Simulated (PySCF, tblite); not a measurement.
**C₅H₁₁GeNS: geometry, infrared bands and NMR shifts**

What infrared bands and NMR shifts should C₅H₁₁GeNS (`C[C@@]([GeH3])(CS)CC#N`) show?

The runs use tblite 0.8.0 and PySCF 2.14.0, with density-fitted response routines of our own; the level of theory stands in each step. All values are computed, except where a source is named. Atoms are numbered from 0 throughout.

## Step 1: The starting structure

19 atoms, charge 0, multiplicity 1; geometry from: force field or distance geometry start.

Bonds of the start (Å): C0–C1 1.50, C1–Ge2 1.92, C1–C3 1.52, C3–S4 1.83, C1–C5 1.50, C5–C6 1.46, C6–N7 1.16, C0–H8 1.10, C0–H9 1.10, C0–H10 1.10, Ge2–H11 1.54, Ge2–H12 1.57, Ge2–H13 1.57, C3–H14 1.10, C3–H15 1.13, S4–H16 1.41, C5–H17 1.11, C5–H18 1.12.

## Step 2: Optimising the geometry with GFN2-xTB

The job: settings as JSON, then the geometry in Å.

```
{"job": {"kind": "relax", "xc": "GFN2-xTB", "basis": "xTB"}, "charge": 0, "multiplicity": 1}
C     -0.567900     1.377900    -0.455800
C      0.083400     0.100500    -0.009900
Ge    -0.521200    -0.301700     1.770800
C     -0.327900    -0.951700    -1.023800
S     -2.156200    -1.038500    -0.933600
C      1.565400     0.329100    -0.134900
C      2.371700    -0.820100     0.266000
N      3.004100    -1.741200     0.576200
H     -1.630800     1.411900    -0.158800
H     -0.415200     1.474000    -1.538600
H     -0.074400     2.220900     0.058500
H      0.085800    -1.586800     2.374100
H     -0.410000     0.906800     2.771200
H     -2.058700    -0.594100     1.670600
H     -0.049400    -0.634100    -2.041500
H      0.115600    -1.954200    -0.761700
H     -2.692900     0.069200    -1.624600
H      1.865800     1.247300     0.406400
H      1.802900     0.494000    -1.217900
```

Launch:

```sh
> OMP_NUM_THREADS=1 python probes_run.py task.json out
```

This one command runs all jobs of the session in turn.

The log of the run:

```text
step      E/eV     max force
  0    -662.00585    2.541
  1    -662.17236    5.376
  2    -662.32632    2.875
  3    -662.44733    0.791
  4    -662.51656    0.636
  5    -662.58698    0.999
  6    -662.62357    0.604
  7    -662.65247    0.435
  8    -662.66994    0.434
  9    -662.68189    0.376
 10    -662.69066    0.205
 11    -662.69851    0.212
 12    -662.70556    0.265
 13    -662.71179    0.251
 14    -662.71784    0.187
 15    -662.72419    0.210
 16    -662.72977    0.184
 17    -662.73344    0.141
 18    -662.73579    0.106
 19    -662.73809    0.122
 20    -662.74096    0.184
 21    -662.74441    0.200
 22    -662.74819    0.213
 23    -662.75197    0.164
 24    -662.75523    0.164
 25    -662.75743    0.108
 26    -662.75880    0.090
 27    -662.76000    0.081
 28    -662.76149    0.099
 29    -662.76314    0.103
 30    -662.76461    0.092
 31    -662.76588    0.107
 32    -662.76730    0.096
 33    -662.76918    0.122
 34    -662.77127    0.135
 35    -662.77278    0.096
 36    -662.77361    0.074
 37    -662.77427    0.071
 38    -662.77498    0.105
 39    -662.77563    0.101
 40    -662.77607    0.062
 41    -662.77642    0.040
 42    -662.77687    0.075
 43    -662.77757    0.116
 44    -662.77851    0.145
 45    -662.77949    0.100
 46    -662.78044    0.081
 47    -662.78166    0.140
 48    -662.78339    0.153
 49    -662.78556    0.238
 50    -662.78736    0.127
 51    -662.78860    0.085
 52    -662.78938    0.104
 53    -662.79034    0.144
 54    -662.79134    0.113
 55    -662.79227    0.070
 56    -662.79324    0.091
 57    -662.79457    0.123
 58    -662.79616    0.117
 59    -662.79767    0.104
 60    -662.79859    0.081
 61    -662.79976    0.077
 62    -662.80118    0.105
 63    -662.80328    0.094
 64    -662.80521    0.095
 65    -662.80685    0.088
 66    -662.80815    0.119
 67    -662.80923    0.108
 68    -662.81029    0.071
 69    -662.81148    0.100
 70    -662.81296    0.155
 71    -662.81486    0.195
 72    -662.81689    0.163
 73    -662.81870    0.138
 74    -662.82057    0.102
 75    -662.82217    0.083
 76    -662.82384    0.072
 77    -662.82516    0.077
 78    -662.82595    0.068
 79    -662.82650    0.049
 80    -662.82704    0.054
 81    -662.82762    0.056
 82    -662.82824    0.076
 83    -662.82889    0.068
 84    -662.82950    0.052
 85    -662.82998    0.043
 86    -662.83031    0.047
 87    -662.83058    0.046
 88    -662.83086    0.038
 89    -662.83119    0.041
 90    -662.83151    0.040
 91    -662.83184    0.047
 92    -662.83223    0.047
 93    -662.83266    0.047
 94    -662.83300    0.036
 95    -662.83322    0.037
 96    -662.83338    0.034
 97    -662.83356    0.034
 98    -662.83378    0.032
 99    -662.83403    0.039
100    -662.83426    0.036
101    -662.83444    0.030
102    -662.83458    0.022
103    -662.83466    0.020
104    -662.83472    0.029
105    -662.83478    0.029
106    -662.83485    0.020
107    -662.83494    0.021
108    -662.83506    0.030
109    -662.83519    0.029
110    -662.83534    0.030
111    -662.83543    0.026
112    -662.83548    0.021
113    -662.83553    0.018
114    -662.83559    0.022
115    -662.83565    0.026
116    -662.83572    0.029
117    -662.83578    0.027
118    -662.83585    0.024
119    -662.83594    0.027
120    -662.83602    0.024
121    -662.83606    0.010
122    -662.83608    0.011
123    -662.83610    0.011
124    -662.83613    0.011
125    -662.83615    0.013
126    -662.83617    0.011
127    -662.83619    0.010
```

Along the way: (not every step is listed)

```csv
step,energy from step 0 (eV),largest force (eV/Å)
0,0.0000,2.5408
1,-0.1665,5.3758
2,-0.3205,2.8750
3,-0.4415,0.7905
4,-0.5107,0.6358
5,-0.5811,0.9989
6,-0.6177,0.6037
7,-0.6466,0.4354
8,-0.6641,0.4340
19,-0.7322,0.1220
30,-0.7588,0.0919
41,-0.7706,0.0404
52,-0.7835,0.1040
63,-0.7974,0.0943
74,-0.8147,0.1020
85,-0.8241,0.0426
96,-0.8275,0.0340
107,-0.8291,0.0208
118,-0.8300,0.0238
122,-0.8302,0.0107
123,-0.8302,0.0110
124,-0.8303,0.0114
125,-0.8303,0.0131
126,-0.8303,0.0112
127,-0.8303,0.0095
```

Distances of close pairs at the start and the end, largest changes first:

```csv
bond,before (Å),after (Å),change (Å)
C1–Ge2,1.923,2.019,+0.096
S4–H16,1.412,1.332,-0.080
Ge2–H13,1.568,1.494,-0.075
Ge2–H12,1.573,1.502,-0.071
Ge2–H11,1.544,1.487,-0.057
C3–H15,1.127,1.092,-0.035
C1–C5,1.505,1.540,+0.035
C5–H18,1.121,1.096,-0.025
```

The next job starts from the end point, and lists it.

## Step 3: Infrared spectrum with GFN2-xTB

The job: settings as JSON, then the geometry in Å.

```
{"job": {"kind": "ir", "xc": "GFN2-xTB", "basis": "xTB"}, "charge": 0, "multiplicity": 1}
C     -0.587209     1.526146    -0.531238
C      0.054185     0.203126    -0.126537
Ge    -0.571222    -0.336545     1.715775
C     -0.309680    -0.903458    -1.108808
S     -1.975563    -1.568765    -0.808516
C      1.583875     0.379615    -0.130874
C      2.227258    -0.798719     0.384307
N      2.698004    -1.753885     0.801399
H     -1.672713     1.435964    -0.551984
H     -0.248949     1.843768    -1.518882
H     -0.333284     2.305223     0.187573
H     -0.413165    -1.792855     1.968798
H      0.268520     0.414795     2.709033
H     -1.988042     0.082545     1.935074
H     -0.245616    -0.580805    -2.150581
H      0.344721    -1.765494    -0.964682
H     -2.649521    -0.481876    -1.179927
H      1.857090     1.225741     0.507125
H      1.951507     0.574728    -1.144517
```

The log of the run:

```text
mode    cm-1     km/mol
  1      55.6      4.77
  2      78.9      0.95
  3     107.8      8.07
  4     144.6      3.68
  5     197.8      1.72
  6     214.1      3.73
  7     231.8      4.47
  8     246.7     11.61
  9     263.6     15.47
 10     291.2      9.91
 11     324.4      0.86
 12     377.0      5.82
 13     388.6      3.96
 14     497.9     35.05
 15     515.6     22.74
 16     526.9     61.49
 17     581.9     57.88
 18     720.7      2.27
 19     765.8    322.50
 20     784.7     16.44
 21     841.1    103.20
 22     867.3     91.58
 23     873.9     24.17
 24     924.9      6.81
 25     938.8      1.77
 26     959.5      3.81
 27    1016.3      5.31
 28    1080.6      4.18
 29    1099.5      3.37
 30    1147.5      6.31
 31    1188.6      2.64
 32    1216.0      3.03
 33    1267.1      5.30
 34    1285.8      7.93
 35    1414.8      5.86
 36    1425.0     10.36
 37    1448.9      1.30
 38    1494.5      4.10
 39    1495.0      2.47
 40    1978.6    197.02
 41    2066.7    426.62
 42    2127.5    313.35
 43    2404.5    147.81
 44    2423.4    131.67
 45    2928.4     21.07
 46    2948.7     10.04
 47    2951.8     30.54
 48    2982.9      8.79
 49    2987.1     53.36
 50    2999.7     38.24
 51    3010.5     18.19
```

Which atoms move in the most intense modes:

```csv
cm⁻¹,km/mol,atoms
766,322.5,"H11 33 %, H13 33 %, H12 26 %"
841,103.2,"H11 48 %, H13 28 %, H12 20 %"
867,91.6,"H12 48 %, H13 34 %, H11 14 %"
1979,197.0,"H12 70 %, H13 20 %"
2067,426.6,"H13 66 %, H12 27 %"
2128,313.4,"H11 83 %, H13 13 %"
2404,147.8,"C6 60 %, N7 39 %"
2423,131.7,H16 96 %
```

## Step 4: Nuclear shieldings: PBE0/pcSseg-1

The job, as its differences from that of step 3:

```diff
@@ -1,2 +1,2 @@
-{"job": {"kind": "ir", "xc": "GFN2-xTB", "basis": "xTB"}, "charge": 0, "multiplicity": 1}
+{"job": {"kind": "nmr", "xc": "PBE0", "basis": "pcSseg-1"}, "charge": 0, "multiplicity": 1}
 C     -0.587209     1.526146    -0.531238
```

Level: GIAO PBE0/pcSseg-1 NMR shielding, non-relativistic, gas phase.

The log of the run:

```text
coarse grid: 71944 points
cycle   1  E = -2726.0037549719  dE =  2.043e-01  |g| = 9.376e-01  |ddm| = 4.102e+00
cycle   2  E = -2725.8757122271  dE =  1.280e-01  |g| = 1.180e+00  |ddm| = 1.388e+00
cycle   3  E = -2726.0588903637  dE = -1.832e-01  |g| = 4.074e-01  |ddm| = 1.038e+00
cycle   4  E = -2726.0927372062  dE = -3.385e-02  |g| = 7.840e-02  |ddm| = 2.994e-01
cycle   5  E = -2726.0936535656  dE = -9.164e-04  |g| = 1.845e-02  |ddm| = 7.973e-02
cycle   6  E = -2726.0937368220  dE = -8.326e-05  |g| = 4.940e-03  |ddm| = 2.600e-02
cycle   7  E = -2726.0937417552  dE = -4.933e-06  |g| = 1.543e-03  |ddm| = 6.127e-03
final grid: 150912 points
cycle   8  E = -2726.0937989264  dE =  2.203e-07  |g| = 1.950e-03  |ddm| = 5.102e-03
cycle   9  E = -2726.0937979454  dE =  9.810e-07  |g| = 2.824e-03  |ddm| = 5.216e-03
cycle  10  E = -2726.0937998274  dE = -1.882e-06  |g| = 3.637e-04  |ddm| = 3.012e-03
cycle  11  E = -2726.0937998545  dE = -2.715e-08  |g| = 1.055e-04  |ddm| = 3.294e-04
cycle  12  E = -2726.0937998570  dE = -2.422e-09  |g| = 1.534e-05  |ddm| = 1.029e-04
cycle  13  E = -2726.0937998570  dE = -3.547e-11  |g| = 3.759e-06  |ddm| = 1.358e-05
converged SCF energy = -2726.0937998570

GIAO shielding tensors (ppm)
atom      isotropic    diamagn.    paramagn.     s11        s22        s33       span
  0 C      162.014     246.359     -84.344    141.251    158.076    186.717     45.466
  1 C      147.136     249.281    -102.145    122.795    157.009    161.604     38.809
  2 Ge    1526.426    2756.890   -1230.464   1448.533   1482.589   1648.155    199.621
  3 C      146.886     249.256    -102.370    122.734    147.025    170.897     48.163
  4 S      582.811    1056.693    -473.882    419.398    562.124    766.911    347.514
  5 C      156.860     249.825     -92.964    139.518    151.772    179.291     39.773
  6 C       62.760     261.853    -199.093    -55.428    -46.218    289.926    345.354
  7 N      -36.636     340.377    -377.013   -204.074   -201.504    295.671    499.744
  8 H       29.976      31.844      -1.868     25.171     29.219     35.539     10.369
  9 H       31.099      30.909       0.190     26.937     27.705     38.655     11.718
 10 H       30.469      30.956      -0.488     25.548     28.645     37.213     11.665
 11 H       27.521      30.925      -3.405     21.385     22.828     38.349     16.964
 12 H       28.213      30.768      -2.555     21.558     23.225     39.857     18.299
 13 H       27.840      30.476      -2.636     20.787     24.044     38.688     17.901
 14 H       29.291      31.755      -2.464     22.986     29.056     35.831     12.845
 15 H       28.719      32.271      -3.552     22.866     29.110     34.180     11.314
 16 H       29.560      31.665      -2.105     22.223     28.573     37.882     15.659
 17 H       29.216      29.976      -0.760     24.882     27.463     35.304     10.422
 18 H       29.757      29.741       0.016     25.204     28.216     35.849     10.645
```

Wall time 2.7 min (1 thread of Intel Xeon at 2.50GHz, shared host); peak memory 1.1 GiB.

The references, computed at this level on geometries of the same kind, shield at (ppm): 1H TMS 31.72, 13C TMS 186.9, 15N NH3 267.7, 33S CS2 504, 73Ge GeMe4 1331. Their shielding less the atom's gives the shift. The references are single molecules in the gas phase, so shifts against H2O, NH3, PH3, H3PO4 or CFCl3 are not on the usual liquid scales and can be off by tens of ppm. Atoms listed in one row are averaged.

```csv
atoms,environment,σ (ppm),δ (ppm)
C6,nitrile carbon,62.8,124.2
C3,sp3 CH2 bonded to S,146.9,40.0
C1,fully substituted sp3 carbon bonded to Ge,147.1,39.8
C5,sp3 CH2 α to a nitrile,156.9,30.1
C0,methyl carbon,162.0,24.9
"H11, H12, H13",hydrogen on a germanium bonded to C,27.86,3.86
H15,hydrogen on an sp3 CH2 bonded to S,28.72,3.00
H17,hydrogen on an sp3 CH2 α to a nitrile,29.22,2.50
H14,hydrogen on an sp3 CH2 bonded to S,29.29,2.43
H16,hydrogen on a thiol sulfur,29.56,2.16
H18,hydrogen on an sp3 CH2 α to a nitrile,29.76,1.96
"H8, H9, H10",hydrogen on a methyl carbon,30.51,1.20
Ge2,"germanium bonded to C, 3 H",1526,-195
S4,thiol sulfur,583,-79
N7,nitrile nitrogen,-36.6,304.4
```

The run also stored atomic charges by several schemes (e):

```csv
atoms,Mulliken,IAO,Hirshfeld,ESP fit
C0,-0.11,-0.41,-0.12,-0.48
C1,-0.84,-0.16,-0.05,0.60
Ge2,0.29,0.44,0.27,0.17
C3,-0.20,-0.34,-0.08,-0.53
S4,-0.10,-0.04,-0.01,-0.27
C5,-0.05,-0.30,-0.05,-0.67
C6,0.04,0.13,0.09,0.47
N7,-0.24,-0.25,-0.22,-0.50
```

Mayer bond orders: C0–C1 1.03, C1–Ge2 0.79, C1–C3 0.95, C3–S4 1.04, C1–C5 0.97, C5–C6 1.02, C6–N7 3.03.

## Step 5: Outcome

```
                                                              quantity                                         value
                             strongest single infrared mode (GFN2-xTB)                         2067 cm⁻¹, 427 km/mol
                                          zero-point energy (GFN2-xTB)                                 87.4 kcal/mol
                                13C shifts against TMS (PBE0/pcSseg-1)             124.2, 40.0, 39.8, 30.1, 24.9 ppm
1H shifts against TMS (PBE0/pcSseg-1, means over atoms taken as alike)  3.86, 3.00, 2.50, 2.43, 2.16, 1.96, 1.20 ppm
                             73Ge shifts against GeMe4 (PBE0/pcSseg-1)                                      -195 ppm
                                33S shifts against CS2 (PBE0/pcSseg-1)                                       -79 ppm
                                15N shifts against NH3 (PBE0/pcSseg-1)                                     304.4 ppm
```

In words: Over 127 steps the energy fell by 0.830 eV; of the close pairs, C1–Ge2 changed most, 1.923 to 2.019 Å. No mode is imaginary among the 51: a minimum at this level. The strongest single mode, at 2067 cm⁻¹, moves mainly H13. Unscaled tight-binding wavenumbers are off by several per cent, some by more. Its intensities can rank the bands wrongly. C6 (nitrile carbon) lies farthest downfield among carbon, at 124.2 ppm; this is the usual window of a C≡N carbon, which has no attached hydrogen. At PBE0/pcSseg-1: The widest tensor belongs to N7: span 500 ppm, with a paramagnetic part of -377 ppm. Spin-orbit coupling is left out, which matters for shieldings and couplings at and beside the heavy atoms.
